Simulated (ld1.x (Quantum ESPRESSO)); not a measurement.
# Europium: generating and testing a TM potential

Do these settings give a usable potential? It is generated, then checked for transferability, scattering, ghosts and hardness.

The numbers are computed with ld1.x (Quantum ESPRESSO) 7.5 (PBE, scalar-relativistic, spin-unpolarised reference atom).

### Step 1. Settings

Typed settings, in words:

- element: europium (Eu, Z = 63)
- type: norm-conserving Troullier–Martins (Kleinman–Bylander form)
- frozen core: [Kr]
- valence charge: 27
- reference configuration: 4d10 4f7 5s2 5p6 5d0 6s2 6p0
- partial waves: 5s (bound): rc 2.00 bohr; 4d (bound): rc 0.75 bohr; 4f (bound): rc 1.15 bohr; 5p (bound): rc 1.60 bohr
- occupied shells without a wave: 6s
- local potential: the p channel
- core correction: not asked for

The outer shells as boxes (Hund's rule for the drawing; the calculation is spin-unpolarised):

```
[Kr] core
4d [↑↓][↑↓][↑↓][↑↓][↑↓]
4f [↑ ][↑ ][↑ ][↑ ][↑ ][↑ ][↑ ]
5s [↑↓]
5p [↑↓][↑↓][↑↓]
5d [  ][  ][  ][  ][  ]
6s [↑↓]
6p [  ][  ][  ]
```

An earlier all-electron run gives the scale for the radii.

All-electron outer shells of the reference configuration (PBE, scalar-relativistic, ld1.x):

```
shell  level (eV)  outermost node (bohr)  outermost maximum (bohr)
   4s     -347.00                   0.29                      0.53
   4p     -258.32                   0.30                      0.55
   4d     -134.83                   0.27                      0.57
   5s      -44.66                   0.67                      1.23
   5p      -23.77                   0.72                      1.41
   6s       -3.62                   1.67                      3.60
   4f       -2.72                      –                      0.60
   5d       -1.56                   0.82                      2.16
   6p       -1.20                   2.02                      4.93
```

### Step 2. Generating the potential

Input file Eu.in:

```
 &input
   title='Eu', zed=63., rel=1, dft='PBE', iswitch=3,
   config='[Xe] 4f7 5d0 6s2 6p0',
   nld=4, rlderiv=2.20, eminld=-12.0, emaxld=5.0, deld=0.04
 /
 &inputp
   pseudotype=2, tm=.true., lloc=1,
   nlcc=.false.,
   file_pseudopw='Eu.UPF', file_wfcaegen='ae.wfc', file_wfcncgen='nc.wfc', file_beta='beta', file_chi='chi'
 /
4
5S  1  0   2.00   0.00  2.00  2.00  0.0
4D  3  2  10.00   0.00  0.75  0.75  0.0
4F  4  3   7.00   0.00  1.15  1.15  0.0
5P  2  1   6.00   0.00  1.60  1.60  0.0
 &test
   configts(1)='4d10 4f7 5s2 5p6 5d0 6s2 6p0'
 /
```

Launch:

```sh
$ ld1.x < Eu.in > Eu.out
```

Output in Eu.out (without the banner and most projector matrices):

```text
     Program LD1 v.7.5
     --------------------------- All-electron run ----------------------------

     Eu
     scalar relativistic calculation

     atomic number is 63.00
     dft =PBE   lsd =0 sic =0 latt =0  beta=0.20 tr2=1.0E-14
     Exchange-correlation= PBE
                           (   1   4   3   4   0   0   0)
     mesh =1261 r(mesh) = 100.16965 a.u. xmin = -7.00 dx = 0.01250
     1 Ry =  13.60569312 eV, c = 137.03599908

     n l     nl                  e(Ry)          e(Ha)          e(eV)
     1 0     1S 1( 2.00)     -3555.2366     -1777.6183    -48371.4578
     2 0     2S 1( 2.00)      -583.8115      -291.9057     -7943.1601
     2 1     2P 1( 6.00)      -520.1192      -260.0596     -7076.5819
     3 0     3S 1( 2.00)      -128.4701       -64.2351     -1747.9252
     3 1     3P 1( 6.00)      -108.6520       -54.3260     -1478.2859
     4 0     4S 1( 2.00)       -25.5039       -12.7520      -346.9986
     4 1     4P 1( 6.00)       -18.9862        -9.4931      -258.3200
     3 2     3D 1(10.00)       -82.1721       -41.0860     -1118.0082
     5 0     5S 1( 2.00)        -3.2828        -1.6414       -44.6643
     5 1     5P 1( 6.00)        -1.7473        -0.8736       -23.7732
     4 2     4D 1(10.00)        -9.9095        -4.9548      -134.8257
     4 3     4F 1( 7.00)        -0.1997        -0.0998        -2.7164
     5 2     5D 1( 0.00)        -0.1144        -0.0572        -1.5568
     6 0     6S 1( 2.00)        -0.2663        -0.1331        -3.6226
     6 1     6P 1( 0.00)        -0.0879        -0.0440        -1.1962

     final scf error:  9.8E-15 reached in  29 iterations

     Etot =  -21688.134426 Ry,  -10844.067213 Ha, -295082.101417 eV

     Ekin =   23237.148938 Ry,   11618.574469 Ha,  316157.517498 eV
     Encl =  -52865.583343 Ry,  -26432.791671 Ha, -719272.903730 eV
     Eh   =    8424.299129 Ry,    4212.149564 Ha,  114618.428722 eV
     Exc  =    -483.999150 Ry,    -241.999575 Ha,   -6585.143907 eV

     normalization and overlap integrals

     s(1S/1S) =  1.000000  <r> =   0.0223  <r2> =    0.0007  r(max) =   0.0142
     s(2S/2S) =  1.000000  <r> =   0.0951  <r2> =    0.0107  r(max) =   0.0806
     s(2P/2P) =  1.000000  <r> =   0.0839  <r2> =    0.0086  r(max) =   0.0652
     s(3S/3S) =  1.000000  <r> =   0.2495  <r2> =    0.0711  r(max) =   0.2275
     s(3P/3P) =  1.000000  <r> =   0.2480  <r2> =    0.0713  r(max) =   0.2247
     s(4S/4S) =  1.000000  <r> =   0.5660  <r2> =    0.3615  r(max) =   0.5256
     s(4P/4P) =  1.000000  <r> =   0.5994  <r2> =    0.4086  r(max) =   0.5526
     s(3D/3D) =  1.000000  <r> =   0.2259  <r2> =    0.0600  r(max) =   0.1839
     s(5S/5S) =  1.000000  <r> =   1.3808  <r2> =    2.1470  r(max) =   1.2298
     s(5P/5P) =  1.000000  <r> =   1.6302  <r2> =    3.0277  r(max) =   1.4111
     s(4D/4D) =  1.000000  <r> =   0.6541  <r2> =    0.4967  r(max) =   0.5737
     s(4F/4F) =  1.000000  <r> =   0.9778  <r2> =    1.3493  r(max) =   0.5956
     s(5D/5D) =  1.000000  <r> =   3.3753  <r2> =   14.4915  r(max) =   2.1584
     s(6S/6S) =  1.000000  <r> =   4.2666  <r2> =   20.7166  r(max) =   3.6034
     s(6P/6P) =  1.000000  <r> =   6.0331  <r2> =   41.9713  r(max) =   4.9252

     ------------------------ End of All-electron run ------------------------

     --------------------- Generating NC pseudopotential ---------------------

      Generating local pot.: lloc=1, matching radius rcloc =   1.6000

      Wfc   5S  rcut= 1.978  Using Troullier-Martins method

      Wfc   4D  rcut= 0.746  Using Troullier-Martins method

      Wfc   4F  rcut= 1.141  Using Troullier-Martins method

     ------------------- End of pseudopotential generation -------------------

     [... the all-electron block is printed once more ...]


     Computing logarithmic derivative in   2.19929

       Warning: n=3, l=2 expected 0 nodes, found 1
       Setting wfc to zero for this iteration
       (This warning will only be printed once per wavefunction)

       Warning: n=3, l=1 expected 1 nodes, found 0
       Setting wfc to zero for this iteration
       (This warning will only be printed once per wavefunction)

     Computing logarithmic derivative in   2.19929
     Computing the partial wave expansion
     R is outside the sphere for l=    0 j= 0.00
       no projector for channel:   1
     R is outside the sphere for l=    2 j= 0.00
     R is outside the sphere for l=    3 j= 0.00

     ---------------------- Testing the pseudopotential ----------------------

     Eu
     scalar relativistic calculation

     atomic number is 63.00   valence charge is 27.00
     dft =PBE   lsd =0 sic =0 latt =0  beta=0.20 tr2=1.0E-14
     mesh =1261 r(mesh) = 100.16965 xmin = -7.00 dx = 0.01250

     n l     nl             e AE (Ry)        e PS (Ry)    De AE-PS (Ry)
     3 2     4D   1(10.00)       -9.90950       -9.90982        0.00031
     4 3     4F   1( 7.00)       -0.19965       -0.19961       -0.00004
     1 0     5S   1( 2.00)       -3.28277       -3.28277        0.00000
     2 1     5P   1( 6.00)       -1.74730       -1.74731        0.00002
     4 2     5D   1( 0.00)       -0.11443       -0.04458       -0.06984  !
     2 0     6S   1( 2.00)       -0.26626       -0.28029        0.01403  !
     3 1     6P   1( 0.00)       -0.08792       -0.08792        0.00000

     eps = 5.0E-15  iter = 19

     Etot =  -21688.134426 Ry,  -10844.067213 Ha, -295082.101417 eV
     Etotps =  -695.813949 Ry,    -347.906975 Ha,   -9467.031066 eV

     Ekin =     477.916531 Ry,     238.958265 Ha,    6502.385658 eV
     Encl =   -1191.051284 Ry,    -595.525642 Ha,  -16205.078262 eV
     Ehrt =     593.311966 Ry,     296.655983 Ha,    8072.420532 eV
     Ecxc =     -51.101633 Ry,     -25.550816 Ha,    -695.273133 eV
     Epseu=    -524.889529 Ry,    -262.444765 Ha,   -7141.485861 eV

     ---------------------- End of pseudopotential test ----------------------
```

Run time: 4.7 s. Hardware: 1 thread, shared host. This counts the later configuration tests of the new file too.

All-electron and pseudo partial waves u(r) = r·R(r), from the program's wave files:

| r (bohr) | 5p AE | 5p PS | 5s AE | 5s PS |
| --- | --- | --- | --- | --- |
| 0.100 | 0.0222 | 0.0063 | -0.0617 | 0.0771 |
| 0.200 | 0.2877 | 0.0253 | 0.3511 | 0.1550 |
| 0.300 | -0.0674 | 0.0577 | -0.0980 | 0.2345 |
| 0.400 | -0.3912 | 0.1044 | -0.4880 | 0.3165 |
| 0.500 | -0.4488 | 0.1665 | -0.4976 | 0.4014 |
| 0.600 | -0.2974 | 0.2449 | -0.2419 | 0.4892 |
| 0.700 | -0.0496 | 0.3390 | 0.1055 | 0.5790 |
| 0.800 | 0.2123 | 0.4462 | 0.4326 | 0.6688 |
| 0.900 | 0.4438 | 0.5603 | 0.6896 | 0.7546 |
| 1.000 | 0.6268 | 0.6720 | 0.8646 | 0.8309 |
| 1.100 | 0.7590 | 0.7700 | 0.9651 | 0.8915 |
| 1.200 | 0.8444 | 0.8442 | 1.0048 | 0.9298 |
| 1.300 | 0.8902 | 0.8888 | 0.9986 | 0.9414 |
| 1.400 | 0.9045 | 0.9040 | 0.9604 | 0.9253 |
| 1.500 | 0.8946 | 0.8945 | 0.9014 | 0.8841 |
| 1.600 | 0.8670 | 0.8670 | 0.8303 | 0.8238 |
| 1.700 | 0.8271 | 0.8271 | 0.7536 | 0.7520 |
| 1.800 | 0.7794 | 0.7794 | 0.6761 | 0.6759 |
| 1.900 | 0.7271 | 0.7271 | 0.6007 | 0.6007 |
| 2.000 | 0.6728 | 0.6728 | 0.5296 | 0.5296 |
| 2.100 | 0.6184 | 0.6184 | 0.4640 | 0.4640 |
| 2.200 | 0.5653 | 0.5653 | 0.4043 | 0.4043 |
| 2.300 | 0.5144 | 0.5144 | 0.3506 | 0.3506 |
| 2.400 | 0.4663 | 0.4663 | 0.3029 | 0.3029 |
| 2.500 | 0.4212 | 0.4212 | 0.2608 | 0.2608 |
| 2.600 | 0.3795 | 0.3795 | 0.2240 | 0.2240 |

[end of part 1 of 2]
